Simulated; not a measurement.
**C2H5BCl2: single point in a Gaussian basis from a Python script**

Wanted for C2H5BCl2: a single point in a Gaussian basis. SMILES: BCC(Cl)Cl.

Computed with the Python package of the program. Level of theory: B3LYP/def2-SVPD.

## 1. The structure

Bond lengths: B1–C2 1.558 Å, C2–C3 1.544 Å, C3–Cl4 1.726 Å, C3–Cl5 1.814 Å, B1–H6 1.152 Å, B1–H7 1.225 Å, C2–H8 1.111 Å, C2–H9 1.154 Å, C3–H10 1.110 Å. Angles (14 of 15 angles, heavy atoms first): B1–C2–C3 113.0°, C2–C3–Cl4 112.8°, C2–C3–Cl5 108.1°, Cl4–C3–Cl5 105.6°, B1–C2–H8 110.1°, B1–C2–H9 106.1°, C3–C2–H8 109.1°, C3–C2–H9 110.5°, C2–B1–H6 124.2°, C2–B1–H7 118.1°, C2–C3–H10 109.2°, Cl4–C3–H10 113.6°, Cl5–C3–H10 107.1°, H8–C2–H9 107.9°.

The script holds or builds the structure itself.

## 2. Script

File energy_c2h5bcl2.py:

```python
"""Single point of C2H5BCl2 in a Gaussian basis."""

import json
import sys

import dft
from ase import Atoms

BASIS_SET = "def2-SVPD"
XC = "B3LYP"

atoms = Atoms(["B", "C", "C", "Cl", "Cl", "H", "H", "H", "H", "H"], positions=[
    (-1.0366, -0.615, 0.9199),
    (0.3832, -0.3673, 0.328),
    (0.3954, 0.7041, -0.7831),
    (-0.3612, 0.1676, -2.2382),
    (2.1228, 1.037, -1.2265),
    (-1.6097, -1.61, 0.8318),
    (-1.628, 0.3354, 1.4173),
    (0.8, -1.3147, -0.0755),
    (1.0455, -0.0379, 1.2132),
    (-0.0281, 1.6496, -0.3839),
])
c2h5bcl2 = dft.Crystal.molecule_from_ase(atoms)

calc = (
    c2h5bcl2.calculation()
    .basis(gaussian=BASIS_SET)
    .functional(XC)
)
try:
    data = calc.run(threads=1, backend="cpu").report
except dft.DftError as error:
    sys.exit(f"{type(error).__name__}: {error}")

for key in ("converged", "free_energy_ev", "reference_energy_ev", "n_frozen", "n_occupied", "n_virtual"):
    print(f"{key:22s} {data[key]}")
with open("c2h5bcl2.json", "w") as handle:
    json.dump({k: data[k] for k in ("free_energy_ev", "reference_energy_ev", "n_occupied", "n_virtual")}, handle, indent=1)
```

## 3. Running it

Started as:

```
> python energy_c2h5bcl2.py
```

Standard output:

```text
converged              True
free_energy_ev         -27867.710471515824
reference_energy_ev    -27867.710471515824
n_frozen               0
n_occupied             [28, 28]
n_virtual              [126, 126]
```

It took 6.8 s on 1 thread of Arm Neoverse V2, shared host; peak memory 0.39 GiB.

c2h5bcl2.json, as written:

```json
{
 "free_energy_ev": -27867.710471515824,
 "reference_energy_ev": -27867.710471515824,
 "n_occupied": [
  28,
  28
 ],
 "n_virtual": [
  126,
  126
 ]
}
```

Lines on the test bed's own set-up are left out of the output.

## 4. What the engine kept of the run

From the engine's report, whether the script printed it or not:

| item | value |
| --- | --- |
| SCF cycles in all | 17 |
| orbitals | 154 |
| total energy (eV) | -27867.71047 |

## 5. The same input on the command line

The engine's input of that run, saved to a file, gives the whole log.

File input.yaml:

```yaml
crystal:
  periodic: [false, false, false]
  atoms:
    - { symbol: B, position_ang: [-1.0366, -0.615, 0.9199] }
    - { symbol: C, position_ang: [0.3832, -0.3673, 0.328] }
    - { symbol: C, position_ang: [0.3954, 0.7041, -0.7831] }
    - { symbol: Cl, position_ang: [-0.3612, 0.1676, -2.2382] }
    - { symbol: Cl, position_ang: [2.1228, 1.037, -1.2265] }
    - { symbol: H, position_ang: [-1.6097, -1.61, 0.8318] }
    - { symbol: H, position_ang: [-1.628, 0.3354, 1.4173] }
    - { symbol: H, position_ang: [0.8, -1.3147, -0.0755] }
    - { symbol: H, position_ang: [1.0455, -0.0379, 1.2132] }
    - { symbol: H, position_ang: [-0.0281, 1.6496, -0.3839] }
basis:
  gaussian: { orbitals: def2-SVPD }
hamiltonian:
  xc: b3lyp
```

Started as:

```
> dft run input.yaml --threads 1 --pin off --max-ram 4096MiB --backend cpu --events-out ev --progress --plain --runs-dir out
```

Standard output:

```text
Warning: RAYON_NUM_THREADS=1 ignored (pool sized by the plan → 1); use --threads N
Engine: dft, aarch64-unknown-linux-gnu
Functional definition: B3LYP
  parameter a0 = 0.2
  parameter ax = 0.72
  parameter ac = 0.81
  exchange = (1 - a0 - ax)*slater_x + ax*b88_x + a0*exact_x
  correlation = (1 - ac)*vwn_rpa_c + ac*lyp_c
1369 factors; their error is unknown
mean field evaluation 1: about -27863.6453 eV, gradient 3.9e1 eV
mean field evaluation 2: about -27861.5677 eV, gradient 4.8e1 eV
mean field evaluation 4: about -27867.5823 eV, gradient 3.3e0 eV
mean field evaluation 8: about -27867.6116 eV, gradient 2.2e-2 eV
mean field evaluation 16: about -27867.7102 eV, gradient 1.8e-5 eV
mean field -27867.71018224 eV, -1024.1194597851 hartree, gradient 1.8e-5 eV, S^2 0.000000; 0 other end points of the search recorded, 0 dependent functions left out
reference -27867.71047152 eV, -1024.1194704156 hartree; 28, 28 occupied and 126, 126 virtual orbitals, 1369 factors
Total energy: -27867.71047152 eV, -1024.1194704156 hartree
```

It took 7 s on 1 thread of Arm Neoverse V2, shared host; peak memory 0.31 GiB.

Script and command line differ by 0.000 meV in the energy.

## 6. Results

| quantity | value |
| --- | --- |
| total energy | -27867.7105 eV |

**Reading.** The run converged in 17 cycles with 154 orbitals. The geometry is a force-field or estimated start, not a minimum of this method, and the basis set is short of its limit. b3lyp holds the VWN-RPA fit, as in Gaussian; the form of ORCA and Turbomole is b3lyp5.
